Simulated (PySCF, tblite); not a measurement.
# CH₄B₃Cl₂ radical: geometry, infrared bands and EPR parameters

Aim: predict the infrared bands and EPR parameters of CH₄B₃Cl₂ radical (`[BH][C@@H](B)B(Cl)Cl`).

Computed with tblite 0.8.0 and PySCF 2.14.0, with density-fitted response routines of our own, on a single molecule in the gas phase. Atoms are numbered from 0 throughout.

## 1. Starting geometry

10 atoms, charge 0, multiplicity 2; geometry from: force field or distance geometry start.

Bonds of the start (Å): B0–C1 1.59, C1–B2 1.58, C1–B3 1.60, B3–Cl4 1.84, B3–Cl5 1.86, B0–H6 1.19, C1–H7 1.10, B2–H8 1.19, B2–H9 1.18.

## 2. Relaxing the molecule with GFN2-xTB

What the job is given:

```
{"job": {"kind": "relax", "xc": "GFN2-xTB", "basis": "xTB"}, "charge": 0, "multiplicity": 2}
B     -0.131400     1.724800    -0.559200
C     -0.268600     0.469700     0.400200
B     -1.079700    -0.701800    -0.293200
B      1.212700    -0.092900     0.590800
Cl     2.182000    -0.446600    -0.930500
Cl     1.758800    -0.838200     2.201700
H     -0.304300     1.492300    -1.717200
H     -0.747100     0.710600     1.365100
H     -0.735300    -0.986800    -1.392500
H     -1.878300    -1.326400     0.312100
```

Run with:

```sh
OMP_NUM_THREADS=1 python probes_run.py task.json out
```

The driver reads the jobs from task.json and runs them one after another.

Log:

```text
step      E/eV     max force
  0    -460.12790    1.882
  1    -460.31360    1.534
  2    -460.59078    1.071
  3    -460.63707    0.746
  4    -460.71416    0.772
  5    -460.73853    0.683
  6    -460.79826    0.384
  7    -460.80782    0.306
  8    -460.81743    0.206
  9    -460.82251    0.174
 10    -460.82724    0.191
 11    -460.83217    0.198
 12    -460.83957    0.239
 13    -460.84928    0.308
 14    -460.86055    0.326
 15    -460.87368    0.374
 16    -460.89256    0.487
 17    -460.91562    0.623
 18    -460.90614    1.888
 19    -460.96101    0.517
 20    -460.97656    0.373
 21    -460.99081    0.248
 22    -461.00395    0.284
 23    -461.01325    0.369
 24    -461.03570    0.461
 25    -461.05501    0.415
 26    -461.07802    0.536
 27    -461.11259    0.641
 28    -461.14824    0.711
 29    -461.20583    1.226
 30    -461.26769    0.804
 31    -461.29097    0.830
 32    -461.35329    0.489
 33    -461.36376    0.222
 34    -461.36949    0.179
 35    -461.37795    0.185
 36    -461.38233    0.198
 37    -461.39040    0.201
 38    -461.39520    0.229
 39    -461.40046    0.243
 40    -461.40654    0.228
 41    -461.41677    0.269
 42    -461.43198    0.362
 43    -461.44842    0.375
 44    -461.45950    0.275
 45    -461.46731    0.232
 46    -461.47278    0.196
 47    -461.47632    0.152
 48    -461.47804    0.109
 49    -461.47903    0.092
 50    -461.47977    0.082
 51    -461.48049    0.066
 52    -461.48120    0.093
 53    -461.48174    0.084
 54    -461.48221    0.052
 55    -461.48257    0.059
 56    -461.48293    0.066
 57    -461.48345    0.088
 58    -461.48406    0.084
 59    -461.48450    0.060
 60    -461.48473    0.037
 61    -461.48489    0.045
 62    -461.48517    0.068
 63    -461.48569    0.089
 64    -461.48633    0.084
 65    -461.48673    0.054
 66    -461.48688    0.025
 67    -461.48696    0.027
 68    -461.48707    0.025
 69    -461.48721    0.034
 70    -461.48734    0.025
 71    -461.48745    0.027
 72    -461.48754    0.025
 73    -461.48762    0.027
 74    -461.48770    0.026
 75    -461.48780    0.038
 76    -461.48793    0.049
 77    -461.48809    0.043
 78    -461.48823    0.031
 79    -461.48833    0.022
 80    -461.48840    0.024
 81    -461.48849    0.026
 82    -461.48860    0.028
 83    -461.48872    0.029
 84    -461.48880    0.022
 85    -461.48884    0.012
 86    -461.48886    0.013
 87    -461.48887    0.011
 88    -461.48888    0.007
```

The steps of the relaxation: (not every step is listed)

```tsv
step	energy from step 0 (eV)	largest force (eV/Å)
0	0.0000	1.8819
1	-0.1857	1.5344
2	-0.4629	1.0712
3	-0.5092	0.7464
4	-0.5863	0.7717
5	-0.6106	0.6827
6	-0.6704	0.3843
7	-0.6799	0.3055
8	-0.6895	0.2058
15	-0.7458	0.3735
22	-0.8760	0.2839
29	-1.0779	1.2264
36	-1.2544	0.1979
43	-1.3205	0.3754
50	-1.3519	0.0818
57	-1.3555	0.0875
64	-1.3584	0.0838
71	-1.3596	0.0271
78	-1.3603	0.0313
83	-1.3608	0.0294
84	-1.3609	0.0218
85	-1.3609	0.0121
86	-1.3610	0.0132
87	-1.3610	0.0110
88	-1.3610	0.0067
```

Distances of close pairs at the start and the end, largest changes first:

```tsv
bond	before (Å)	after (Å)	change (Å)
B0–B2	2.619	1.686	-0.933
C1–B2	1.585	1.763	+0.178
B3–Cl5	1.857	1.739	-0.118
B3–Cl4	1.838	1.736	-0.102
B0–C1	1.586	1.490	-0.095
C1–B3	1.596	1.526	-0.070
B0–H6	1.194	1.153	-0.041
C1–H7	1.104	1.086	-0.017
```

The final coordinates are the input of the step that follows.

## 3. Vibrational analysis with GFN2-xTB

What the job is given:

```
{"job": {"kind": "ir", "xc": "GFN2-xTB", "basis": "xTB"}, "charge": 0, "multiplicity": 2}
B     -0.589861     1.071469    -0.756407
C     -0.013954     0.443823     0.466396
B     -1.087451    -0.525259    -0.541532
B      1.325822    -0.262255     0.657081
Cl     2.357097    -0.678725    -0.675766
Cl     1.883118    -0.662353     2.254794
H     -0.660137     1.992641    -1.446177
H     -0.499697     0.717696     1.398840
H     -0.612924    -1.242338    -1.342408
H     -2.093130    -0.850045    -0.037348
```

Log:

```text
mode    cm-1     km/mol
  1      66.4      0.91
  2     115.0      1.14
  3     141.9      0.66
  4     230.5      4.70
  5     245.3      5.99
  6     296.4      3.66
  7     379.5      6.42
  8     425.0     31.64
  9     491.9      9.14
 10     579.0     45.57
 11     608.7      3.10
 12     676.5      0.36
 13     714.3    127.60
 14     757.4     29.68
 15     794.4     17.70
 16     898.7     34.38
 17    1017.5    144.21
 18    1079.4     12.30
 19    1149.2     20.80
 20    1289.2    246.82
 21    2585.8     60.89
 22    2635.4    104.91
 23    2777.0     63.28
 24    3002.3      9.31
```

The strongest bands and the atoms that carry them (share of the mass-weighted mode):

```tsv
cm⁻¹	km/mol	atoms
579	45.6	H6 32 %, B0 27 %
714	127.6	B3 74 %
899	34.4	H7 59 %
1018	144.2	B3 43 %, B0 21 %, C1 19 %
1289	246.8	C1 60 %, B0 25 %
2586	60.9	H8 86 %
2635	104.9	H9 83 %
2777	63.3	H6 90 %
```

The optimised geometry no longer has the bonds of the starting formula, so what follows describes that rearranged structure.

## 4. EPR parameters: B3LYP/pcH-1

Same as in step 3 but for these lines:

```diff
@@ -1,2 +1,2 @@
-{"job": {"kind": "ir", "xc": "GFN2-xTB", "basis": "xTB"}, "charge": 0, "multiplicity": 2}
+{"job": {"kind": "epr", "basis": "pcH-1"}, "charge": 0, "multiplicity": 2}
 B     -0.589861     1.071469    -0.756407
```

With the program's defaults for keys left out, this is: UKS B3LYP, pcH-1 on B C Cl H, non-relativistic, mean-field spin-orbit, GIAO.

Log:

```text
UKS, coarse grid
  cycle   1  E = -1035.43829189  |g| = 3.05e-01
  cycle   2  E = -1035.43174713  |g| = 3.08e-01
  cycle   3  E = -1035.48001637  |g| = 5.12e-02
  cycle   4  E = -1035.48114605  |g| = 1.57e-02
  cycle   5  E = -1035.48127371  |g| = 3.47e-03
  cycle   6  E = -1035.48128230  |g| = 1.18e-03
  cycle   7  E = -1035.48128162  |g| = 3.98e-04
UKS, final grid
  cycle   1  E = -1035.48128568  |g| = 4.87e-04
  cycle   2  E = -1035.48128552  |g| = 7.71e-04
  cycle   3  E = -1035.48128584  |g| = 6.14e-05
  cycle   4  E = -1035.48128584  |g| = 3.73e-05
  cycle   5  E = -1035.48128584  |g| = 1.27e-05
E = -1035.48128584 Eh   <S^2> = 0.7524 (exact 0.7500)
g shifts (ppm)      1          2          3
  rmc          -116       -116       -116
  gc              1         19         14
  oz_so          49       1863       2586
  total         -66       1767       2484
hyperfine (MHz)  atom isotope    a_iso     a_fc   dipolar eigenvalues
    0   11B      42.70      42.73    -25.40    -22.62     48.02
    1   13C      15.86      15.93    -17.63    -17.44     35.07
    2   11B      14.94      14.96    -28.90    -26.99     55.89
    3   11B      29.38      29.33     -4.84     -4.29      9.13
    4  35Cl       0.53       0.41     -3.39     -3.03      6.42
    5  35Cl       3.20       3.05     -5.96     -5.05     11.01
    6    1H      69.22      69.22    -11.55     -2.11     13.66
    7    1H      -1.15      -1.14     -9.28     -0.81     10.08
    8    1H      -0.33      -0.33    -14.38     -0.88     15.26
    9    1H     -31.68     -31.68    -14.22     -1.26     15.47
```

Wall time 43 s (1 thread of Arm Neoverse V2, shared host); peak memory 0.74 GiB.

Principal g values 2.00225, 2.00409, 2.00480; g(iso) = 2.00371, against 2.00232 for a free electron.

Hyperfine couplings, nucleus by nucleus at this fixed geometry (no averaging over rotations):

```tsv
nuclei	isotope	a(iso) (MHz)	a(iso) (G, at g = 2.0023)	largest dipolar term (MHz)
H6	1H	69.2	24.7	13.7
B0	11B	42.7	15.2	48.0
H9	1H	-31.7	-11.3	15.5
B3	11B	29.4	10.5	9.1
C1	13C	15.9	5.7	35.1
B2	11B	14.9	5.3	55.9
Cl5	35Cl	3.2	1.1	11.0
H7	1H	-1.2	-0.4	10.1
Cl4	35Cl	0.5	0.2	6.4
H8	1H	-0.3	-0.1	15.3
```

Mulliken spin populations:

```tsv
atom	value (e)
B0	0.32
C1	0.15
B2	0.48
B3	0.04
Cl4	0.01
Cl5	0.02
H6	0.02
H7	0.00
H8	-0.01
H9	-0.03
```

Orbitals, density, ELF and potential are computed afterwards from the orbital file.

ELF in a plane through or near 3 of the atoms.

Ten even steps from '0' (0.00) to '9' (0.99):
```
0000000000000000000000000000
0000000000000000000000000000
0000000000000000000000000000
0000000122221000000000000000
0000002345532000023200000000
0000002355521000278730000000
0000000134310001599962000000
0000000013211132399962000000
0001211122355682128852000000
0013565543488794406631000000
0025888875486537534310000000
0025886774157674322100000000
0013788884049994100000000000
0002588984038994000000000000
0000257773016981000000000000
0000024441001310000000000000
0000000000000000000000000000
0000000000000000000000000000
0000000000000000000000000000
0000000000000000000000000000
```
The map spans 11.0 Å across and 8.7 Å up, centred on the molecule. Atoms in the plane (x, y in Å): B0 (1.1, 0.5), C1 (-0.1, -0.3), H7 (-0.2, -1.3).

On the surface of density 0.002 e/bohr³ the electrostatic potential runs from -0.48 V near Cl4 to 1.78 V near B0.

The spin density lies nearest to B0, B2 about 29 % each; C1 13 %.

## 5. Summary of results

```
                                                                  quantity                  value
                                 strongest single infrared mode (GFN2-xTB)  1289 cm⁻¹, 247 km/mol
                                              zero-point energy (GFN2-xTB)          32.8 kcal/mol
                                                            g(iso) (B3LYP)                2.00371
                                                                      ⟨S²⟩     0.752 (exact 0.75)
                                                            largest a(iso)     1H on H6, 69.2 MHz
potential on the surface of density 0.002 e/bohr³, 1st and 99th percentile     -0.48 V and 1.78 V
```

What this shows: Relaxing lowered the energy by 1.361 eV in 88 steps; the close pair that moved most is B0–B2, from 2.619 to 1.686 Å. That is a new bond, so the results belong to the closed-up structure, not to the formula as drawn. The frame itself reshapes: B0···B2 goes from 2.62 to 1.69 Å. All 24 modes are real, so the xTB geometry is a minimum. The strongest single mode, at 1289 cm⁻¹, moves mainly C1. Unscaled tight-binding wavenumbers are off by several per cent, some by more. Its intensities can rank the bands wrongly. The structure rearranged or came apart on optimisation; the results belong to the end geometry, not to the formula as drawn. The largest share of the spin, 0.48 e, sits on B2. The isotropic g lies 1.4 ppt above the free-electron value.
